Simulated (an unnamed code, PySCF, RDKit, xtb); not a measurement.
# Solving C4H7Al, step by step, part 2 of 2

Only the formula C4H7Al is given. Aim: find the structure of lowest free energy at 298.15 K, then its properties.

xtb, the unnamed code and PySCF; isolated molecules. Earlier steps stand in the parts before.

### 11 c086a at CCSD(T)/def2-SVP

Contents of input.yaml:

```yaml
crystal:
  periodic: [false, false, false]
  atoms:
    - symbol: C
      position_ang: [-0.187268, 1.216101, 1.154716]
    - symbol: C
      position_ang: [-1.087574, 2.172851, 0.791345]
    - symbol: C
      position_ang: [-2.047286, -0.552435, 1.020006]
    - symbol: C
      position_ang: [-0.555926, -0.247981, 1.311167]
    - symbol: Al
      position_ang: [-2.769386, 1.232885, 0.561164]
    - symbol: H
      position_ang: [0.875993, 1.462504, 1.357457]
    - symbol: H
      position_ang: [-0.742458, 3.215378, 0.698760]
    - symbol: H
      position_ang: [-4.239994, 1.715446, 0.145384]
    - symbol: H
      position_ang: [-2.551140, -1.012528, 1.896452]
    - symbol: H
      position_ang: [-2.162764, -1.291670, 0.199093]
    - symbol: H
      position_ang: [0.117039, -0.843458, 0.651865]
    - symbol: H
      position_ang: [-0.269262, -0.565789, 2.340241]
basis:
  gaussian:
    orbitals: def2-SVP
correlation:
  method: ccsd_t
  frozen_orbitals: {H: 0, C: 1, Al: 5}
```

Started as:

```bash
dft run input.yaml --threads 2 --pin off --max-ram 4350MiB --events-out events.jsonl --progress --plain --runs-dir runs
```

The log of the run, cut to the lines that bear on the results:

```text
Warning: RAYON_NUM_THREADS=2 ignored (pool sized by the plan → 2); use --threads N
Functional definition: HF
  name "HF"
[...]
1112 factors; integrals over basis functions are off by at most 9.9e-4 eV
[...]
mean field -10809.58819587 eV, -397.2450391961 hartree, gradient 2.1e-6 eV, S^2 0.000000; 0 other end points of the search recorded, 0 dependent functions left out
9 core orbitals not correlated: weight in the atoms' cores, before any rotation towards them, 1.000 or more for the frozen orbitals, at most 0.000 for the correlated occupied ones
reference -10809.58819587 eV, -397.2450391961 hartree; 13, 13 occupied and 87, 87 virtual orbitals, 1112 factors
second order -16.44188385 eV of doubles, -0.00000000 eV of singles
cycle   1  -17.28333606 eV  change   -8.4e-1 eV  update   9.4e-2
[...]
cycle   9  -17.87943638 eV  change    6.8e-6 eV  update   1.6e-5
perturbative correction -0.65647377 eV, -0.0241249662 hartree
Total energy: -10828.12410602 eV, -397.9262213303 hartree
```

Run time: 6.9 s. Hardware: 2 threads of Arm Neoverse V2, shared host.

### 12 Free energies and the winner

Energies in kcal/mol from c086a; G adds the thermal terms to the CCSD(T)/def2-SVP + MP2/def2-TZVPP - MP2/def2-SVP energy. The columns left of the relaxed level are at the tight-binding geometries.

```tsv
label	SMILES	spin	GFN2-xTB	HF/STO-3G	r2SCAN-D4/def2-SVP	PBE-D3(BJ)/def2-SVP	HF/def2-SVP	MP2/def2-SVP	CCSD(T)/def2-SVP + MP2/def2-TZVPP - MP2/def2-SVP	G	share at equilibrium	T1
c086a	C1=[CH][AlH][CH2]C1	singlet	0.0	0.0	0.0	0.0	0.0	0.0	0.0	0.0	98.5 %	0.011
c101a	[CH]1[CH][CH2][AlH][CH2]1 ‡	singlet	-0.6	7.0	3.9	-1.6	10.0	0.4	1.6	2.5	1.5 %	0.012
c071a	[CH3][C]1[CH][AlH][CH2]1 ‡	singlet	2.5	26.3	11.4	10.2	11.1	9.3	9.9	9.0	< 0.1 %	0.011
```

‡ marks the bonded skeleton alone, with all bonds drawn single: no Lewis structure was assigned that passes a check against the bond lengths.

Lowest found: c086a, `C1=[CH][AlH][CH2]C1`, a singlet of point group Cs. Bond lengths: C1–C2 1.363 Å, C1–C4 1.518 Å, C3–C4 1.550 Å, C2–Al5 1.940 Å, C3–Al5 1.980 Å, C1–H6 1.110 Å, C2–H7 1.102 Å, Al5–H8 1.603 Å, C3–H9 1.111 Å, C3–H10 1.111 Å, C4–H11 1.115 Å, C4–H12 1.115 Å. Some angles: C1–C2–Al5 105.3°, C2–C1–C4 123.0°, C1–C4–C3 113.8°, C4–C3–Al5 102.6°, C2–Al5–C3 95.3°, C1–C2–H7 118.7°, Al5–C2–H7 136.0°, C2–C1–H6 121.7°, C4–C1–H6 115.3°, C1–C4–H11 107.9°.

```xyz
12

C    -0.1873    1.2161    1.1547
C    -1.0876    2.1729    0.7913
C    -2.0473   -0.5524    1.0200
C    -0.5559   -0.2480    1.3112
Al   -2.7694    1.2329    0.5612
H     0.8760    1.4625    1.3575
H    -0.7425    3.2154    0.6988
H    -4.2400    1.7154    0.1454
H    -2.5511   -1.0125    1.8965
H    -2.1628   -1.2917    0.1991
H     0.1170   -0.8435    0.6519
H    -0.2693   -0.5658    2.3402
```

### 13 Density, orbitals and dipole (PBE0/def2-TZVPD)

input.yaml, as its differences from that of step 11:

```diff
@@ -29,5 +29,5 @@
   gaussian:
-    orbitals: def2-SVP
-correlation:
-  method: ccsd_t
-  frozen_orbitals: {H: 0, C: 1, Al: 5}
+    orbitals: def2-TZVPD
+hamiltonian:
+  xc: {name: PBE0}
+output: {forces: true, orbitals: {seedname: orbitals}}
```

Started as:

```bash
dft run input.yaml --threads 2 --pin off --max-ram 4350MiB --events-out events.jsonl --progress --plain --runs-dir runs
```

The log of the run, cut to the lines that bear on the results:

```text
Warning: RAYON_NUM_THREADS=2 ignored (pool sized by the plan → 2); use --threads N
Functional definition: PBE0
  name "PBE0"
[...]
1347 factors; their error is unknown
[...]
mean field -10851.61003057 eV, -398.7893131382 hartree, gradient 1.7e-5 eV, S^2 0.000000; 0 other end points of the search recorded, 0 dependent functions left out
[...]
reference -10851.61007368 eV, -398.7893147224 hartree; 22, 22 occupied and 232, 232 virtual orbitals, 1347 factors
[...]
Atom 7 at    -4.239994     1.715446     0.145384 Å, force     0.172814    -0.051250     0.047933 eV/Å
Atom 8 at    -2.551140    -1.012528     1.896452 Å, force     0.267265     0.231253    -0.396092 eV/Å
Atom 9 at    -2.162764    -1.291670     0.199093 Å, force     0.089493     0.358893     0.380557 eV/Å
Atom 10 at     0.117039    -0.843458     0.651865 Å, force    -0.342906     0.293610     0.277660 eV/Å
Atom 11 at    -0.269262    -0.565789     2.340241 Å, force    -0.171538     0.170453    -0.471859 eV/Å
Dipole moment:     0.099606    -0.110780     0.040985 e Å
```

Run time: 8.7 s. Hardware: 2 threads of Arm Neoverse V2, shared host; peak memory 0.74 GiB.

### 14 Frequencies after a tight-binding relaxation (GFN2-xTB)

Contents of start.xyz:

```xyz
12
c086a
C     -0.187268     1.216101     1.154716
C     -1.087574     2.172851     0.791345
C     -2.047286    -0.552435     1.020006
C     -0.555926    -0.247981     1.311167
Al    -2.769386     1.232885     0.561164
H      0.875993     1.462504     1.357457
H     -0.742458     3.215378     0.698760
H     -4.239994     1.715446     0.145384
H     -2.551140    -1.012528     1.896452
H     -2.162764    -1.291670     0.199093
H      0.117039    -0.843458     0.651865
H     -0.269262    -0.565789     2.340241
```

Started as:

```bash
xtb start.xyz --gfn 2 --ohess tight
```

The log of the run, cut to the lines that bear on the results:

```text
[...]
         ::                     SUMMARY                     ::
         :::::::::::::::::::::::::::::::::::::::::::::::::::::
         :: total energy             -13.126685637789 Eh    ::
         :: gradient norm              0.000364387370 Eh/a0 ::
         :: HOMO-LUMO gap              3.845618634524 eV    ::
         ::.................................................::
         :: SCC energy               -13.326734457408 Eh    ::
         :: -> isotropic ES            0.026098880064 Eh    ::
         :: -> anisotropic ES          0.005485711780 Eh    ::
         :: -> anisotropic XC          0.002718989300 Eh    ::
         :: -> dispersion             -0.006859262584 Eh    ::
         :: repulsion energy           0.200048819619 Eh    ::
         :: add. restraining           0.000000000000 Eh    ::
         :: total charge              -0.000000000000 e     ::
         :::::::::::::::::::::::::::::::::::::::::::::::::::::
[...]
          | TOTAL ENERGY              -13.126685637794 Eh   |
          | TOTAL ENTHALPY            -13.030341686534 Eh   |
          | TOTAL FREE ENERGY         -13.064976982420 Eh   |
          | GRADIENT NORM               0.000364388152 Eh/α |
[...]
```

### 15 Electronic excitations (TD-PBE0/def2-SVPD)

An in-house driver calls PySCF's response routines at TD-PBE0/def2-SVPD; it has no typed input.

The log of the run:

```text
coarse grid: 10312 points
cycle   1  E = -398.4325244760  dE =  2.797e-01  |g| = 4.462e-01  |ddm| = 4.516e+00
cycle   2  E = -398.3944866204  dE =  3.804e-02  |g| = 5.759e-01  |ddm| = 1.309e+00
cycle   3  E = -398.4896234227  dE = -9.514e-02  |g| = 4.245e-02  |ddm| = 7.281e-01
cycle   4  E = -398.4898461582  dE = -2.227e-04  |g| = 3.402e-02  |ddm| = 1.153e-01
cycle   5  E = -398.4901591857  dE = -3.130e-04  |g| = 6.893e-03  |ddm| = 5.525e-02
cycle   6  E = -398.4901722023  dE = -1.302e-05  |g| = 1.149e-03  |ddm| = 1.289e-02
cycle   7  E = -398.4901725921  dE = -3.899e-07  |g| = 3.078e-04  |ddm| = 2.590e-03
final grid: 94328 points
cycle   8  E = -398.5489908031  dE = -1.288e-05  |g| = 6.480e-03  |ddm| = 7.148e-02
cycle   9  E = -398.5489822978  dE =  8.505e-06  |g| = 8.479e-03  |ddm| = 1.934e-02
cycle  10  E = -398.5490030093  dE = -2.071e-05  |g| = 5.185e-04  |ddm| = 1.121e-02
cycle  11  E = -398.5490030648  dE = -5.549e-08  |g| = 2.544e-04  |ddm| = 1.133e-03
cycle  12  E = -398.5490030820  dE = -1.724e-08  |g| = 3.532e-05  |ddm| = 3.790e-04
cycle  13  E = -398.5490030823  dE = -3.014e-10  |g| = 1.466e-05  |ddm| = 9.138e-05
converged SCF energy = -398.5490030823

Static polarisability (au): isotropic 74.170, principal 55.681 74.771 92.059

Singlet excitations
state   eV       nm        f      main configurations
  1   4.7974    258.4   0.00004   H->L 0.99
  2   5.2969    234.1   0.00043   H-2->L 0.98
  3   5.4158    228.9   0.09700   H-1->L 0.96
  4   6.5729    188.6   0.00006   H->L+2 0.82, H-2->L+2 0.11
  5   6.5731    188.6   0.00897   H->L+1 0.94
  6   6.6379    186.8   0.03451   H-1->L+1 0.90
  7   7.0046    177.0   0.01238   H-2->L+2 0.73, H-3->L 0.16
  8   7.1797    172.7   0.00342   H-2->L+1 0.39, H->L+3 0.39, H-1->L+2 0.11

Triplet excitations (Tamm-Dancoff, eV): 3.8952 4.4993 4.8575
```

The roots found:

```tsv
excited state	energy (eV)	strength
1	4.797	0.0000
2	5.297	0.0004
3	5.416	0.0970
4	6.573	0.0001
5	6.573	0.0090
6	6.638	0.0345
7	7.005	0.0124
8	7.180	0.0034
```

### 16 NMR shieldings (GIAO PBE0/pcSseg-1)

An in-house driver calls PySCF's response routines at GIAO PBE0/pcSseg-1; it has no typed input.

The log of the run:

```text
coarse grid: 10312 points
cycle   1  E = -398.6094750396  dE =  3.193e-01  |g| = 4.591e-01  |ddm| = 3.088e+00
cycle   2  E = -398.5724978279  dE =  3.698e-02  |g| = 5.871e-01  |ddm| = 9.105e-01
cycle   3  E = -398.6681805523  dE = -9.568e-02  |g| = 4.211e-02  |ddm| = 5.702e-01
cycle   4  E = -398.6683632842  dE = -1.827e-04  |g| = 3.443e-02  |ddm| = 6.575e-02
cycle   5  E = -398.6686721488  dE = -3.089e-04  |g| = 6.693e-03  |ddm| = 3.420e-02
cycle   6  E = -398.6686836422  dE = -1.149e-05  |g| = 1.085e-03  |ddm| = 7.072e-03
cycle   7  E = -398.6686839211  dE = -2.790e-07  |g| = 3.383e-04  |ddm| = 1.453e-03
final grid: 94328 points
cycle   8  E = -398.6993210058  dE = -1.282e-05  |g| = 6.575e-03  |ddm| = 2.099e-02
cycle   9  E = -398.6993128748  dE =  8.131e-06  |g| = 8.546e-03  |ddm| = 1.381e-02
cycle  10  E = -398.6993332035  dE = -2.033e-05  |g| = 5.409e-04  |ddm| = 7.852e-03
cycle  11  E = -398.6993332539  dE = -5.046e-08  |g| = 2.964e-04  |ddm| = 6.933e-04
cycle  12  E = -398.6993332770  dE = -2.305e-08  |g| = 3.044e-05  |ddm| = 2.481e-04
cycle  13  E = -398.6993332772  dE = -1.542e-10  |g| = 1.541e-05  |ddm| = 3.543e-05
converged SCF energy = -398.6993332772

GIAO shielding tensors (ppm)
atom      isotropic    diamagn.    paramagn.     s11        s22        s33       span
  0 C       -3.156     255.980    -259.136   -146.382     -3.015    139.929    286.311
  1 C       37.366     254.519    -217.154    -81.682     13.512    180.267    261.950
  2 C      178.116     247.798     -69.682    163.559    182.802    187.986     24.427
  3 C      146.527     247.808    -101.281    137.877    139.134    162.570     24.692
  4 Al     277.213     795.506    -518.292    210.104    302.431    319.104    109.000
  5 H       22.807      31.343      -8.536     20.533     22.050     25.837      5.304
  6 H       24.386      29.772      -5.386     22.035     25.170     25.952      3.917
  7 H       25.481      27.350      -1.869     22.960     23.210     30.274      7.314
  8 H       30.763      27.741       3.022     25.623     28.554     38.114     12.491
  9 H       30.764      29.391       1.372     25.623     28.555     38.114     12.491
 10 H       28.460      31.654      -3.193     23.198     27.682     34.501     11.303
 11 H       28.460      29.669      -1.209     23.198     27.681     34.501     11.303
```

Isotropic shieldings, averaged over atoms that the bond graph makes equivalent (absolute, not shifts):

```tsv
atoms	shielding (ppm)
C1	-3.2
C2	37.4
C3	178.1
C4	146.5
Al5	277.2
H6	22.81
H7	24.39
H8	25.48
H9, H10	30.76
H11, H12	28.46
```

### 17 The cation at the same geometry (PBE0/def2-TZVPD)

Contents of input.yaml:

```yaml
crystal:
  periodic: [false, false, false]
  atoms:
    - {symbol: C, position_ang: [-0.187268, 1.216101, 1.154716]}
    - {symbol: C, position_ang: [-1.087574, 2.172851, 0.791345]}
    - {symbol: C, position_ang: [-2.047286, -0.552435, 1.020006]}
    - {symbol: C, position_ang: [-0.555926, -0.247981, 1.311167]}
    - {symbol: Al, position_ang: [-2.769386, 1.232885, 0.561164]}
    - {symbol: H, position_ang: [0.875993, 1.462504, 1.357457]}
    - {symbol: H, position_ang: [-0.742458, 3.215378, 0.698760]}
    - {symbol: H, position_ang: [-4.239994, 1.715446, 0.145384]}
    - {symbol: H, position_ang: [-2.551140, -1.012528, 1.896452]}
    - {symbol: H, position_ang: [-2.162764, -1.291670, 0.199093]}
    - {symbol: H, position_ang: [0.117039, -0.843458, 0.651865]}
    - {symbol: H, position_ang: [-0.269262, -0.565789, 2.340241]}
basis:
  gaussian: {orbitals: def2-TZVPD}
total_charge: 1
magnetization: {spin_polarized: true, initial_magnetization: 1}
hamiltonian: {xc: {name: PBE0}}
```

Started as:

```bash
dft run input.yaml --threads 2 --pin off --max-ram 4350MiB --events-out events.jsonl --progress --plain --runs-dir runs
```

The log of the run, cut to the lines that bear on the results:

```text
Warning: RAYON_NUM_THREADS=2 ignored (pool sized by the plan → 2); use --threads N
[... 2 set-up lines as earlier in the session ...]
[...]
1347 factors; their error is unknown
[...]
mean field -10842.32977850 eV, -398.4482701649 hartree, gradient 1.3e-5 eV, S^2 0.759254; 4 other end points of the search recorded, 0 dependent functions left out
reference -10842.32981307 eV, -398.4482714353 hartree; 22, 21 occupied and 232, 233 virtual orbitals, 1347 factors
Total energy: -10842.32981307 eV, -398.4482714353 hartree
```

Wall time 49 s (2 threads of Arm Neoverse V2, shared host); peak memory 1.2 GiB.

Difference from the parent: 9.28 eV.

### 18 The anion at the same geometry (PBE0/def2-TZVPD)

input.yaml, as its differences from that of step 17:

```diff
@@ -17,4 +17,5 @@
   gaussian: {orbitals: def2-TZVPD}
-total_charge: 1
+total_charge: -1
 magnetization: {spin_polarized: true, initial_magnetization: 1}
-hamiltonian: {xc: {name: PBE0}}
+hamiltonian: {xc: pbe0}
+scf: {lower_state_search: off}
```

Started as:

```bash
dft run input.yaml --threads 2 --pin off --max-ram 4350MiB --events-out events.jsonl --progress --plain --runs-dir runs
```

The log of the run, cut to the lines that bear on the results:

```text
Warning: RAYON_NUM_THREADS=2 ignored (pool sized by the plan → 2); use --threads N
[... 2 set-up lines as earlier in the session ...]
[...]
1347 factors; their error is unknown
[...]
mean field -10851.31010784 eV, -398.7782911810 hartree, gradient 6.6e-6 eV, S^2 0.763782; 0 other end points of the search recorded, 0 dependent functions left out
reference -10851.31015261 eV, -398.7782928263 hartree; 23, 22 occupied and 231, 232 virtual orbitals, 1347 factors
Total energy: -10851.31015261 eV, -398.7782928263 hartree
Checks for a lower state left out: stability, starts, cluster_reference, orbital_swaps, neighbouring_geometries, increment
```

It took 8.1 s on 2 threads of Arm Neoverse V2, shared host; peak memory 0.79 GiB.

Parent less the species with the added electron: -0.30 eV. The extra electron isn't bound at this geometry, so the number measures the basis, not the molecule.

### 19 The triplet at the same geometry (PBE0/def2-TZVPD)

input.yaml, as its differences from that of step 18:

```diff
@@ -16,6 +16,8 @@
 basis:
-  gaussian: {orbitals: def2-TZVPD}
-total_charge: -1
-magnetization: {spin_polarized: true, initial_magnetization: 1}
-hamiltonian: {xc: pbe0}
-scf: {lower_state_search: off}
+  gaussian:
+    orbitals: def2-TZVPD
+magnetization:
+  spin_polarized: true
+  initial_magnetization: 2
+hamiltonian:
+  xc: pbe0
```

Started as:

```bash
dft run input.yaml --threads 2 --pin off --max-ram 4350MiB --events-out events.jsonl --progress --plain --runs-dir runs
```

The log of the run, cut to the lines that bear on the results:

```text
Warning: RAYON_NUM_THREADS=2 ignored (pool sized by the plan → 2); use --threads N
[... 2 set-up lines as earlier in the session ...]
[...]
1347 factors; their error is unknown
[...]
mean field -10847.78070872 eV, -398.6485881555 hartree, gradient 1.6e-5 eV, S^2 2.008238; 2 other end points of the search recorded, 0 dependent functions left out
reference -10847.78075345 eV, -398.6485897995 hartree; 23, 21 occupied and 231, 233 virtual orbitals, 1347 factors
Total energy: -10847.78075345 eV, -398.6485897995 hartree
```

It took 14 s on 2 threads of Arm Neoverse V2, shared host; peak memory 0.85 GiB.

It lies 3.83 eV above the singlet.

### 20 Outcome

This closing draws on all 2 parts.

| quantity | value |
| --- | --- |
| lowest structure found | C1=[CH][AlH][CH2]C1, singlet, Cs |
| next finalist | [CH]1[CH][CH2][AlH][CH2]1 ‡, singlet, 2.5 kcal/mol higher in G |
| share at equilibrium, among the finalists | 98.5 % |
| funnel | 81 starts, 77 minima at GFN2-xTB, 20 screening runs, 5 relaxed, 3 ranked |
| harmonic wavenumbers, lowest and highest (PBE-D3(BJ)/def2-SVP) | 71 and 3113 cm⁻¹ |
| rotational constants, same geometry | 0.1941, 0.1521, 0.08807 cm⁻¹ |
| dipole moment (PBE0/def2-TZVPD) | 0.74 D |
| HOMO energy (PBE0/def2-TZVPD) | -7.36 eV |
| LUMO energy (PBE0/def2-TZVPD) | -1.14 eV |
| HOMO–LUMO gap (PBE0/def2-TZVPD) | 6.22 eV |
| lowest excitation (TD-PBE0/def2-SVPD) | 4.80 eV (f = 0.000) |
| lowest triplet excitation, same level, Tamm-Dancoff | 3.90 eV |
| vertical ionisation energy | 9.28 eV |
| vertical electron affinity | -0.30 eV (unbound: the value depends on the basis) |
| vertical triplet less singlet | +3.83 eV |

**Reading.** The lowest structure found is `C1=[CH][AlH][CH2]C1`. The margin, 2.5 kcal/mol, is modest. 21 minima inside the window were never screened. Lowest found is not proven lowest: the search is finite, and each finalist counts with one conformer. Patterns outside the rules of the enumeration were met only by chance.

‡ marks the bonded skeleton alone, with all bonds drawn single: no Lewis structure was assigned that passes a check against the bond lengths.
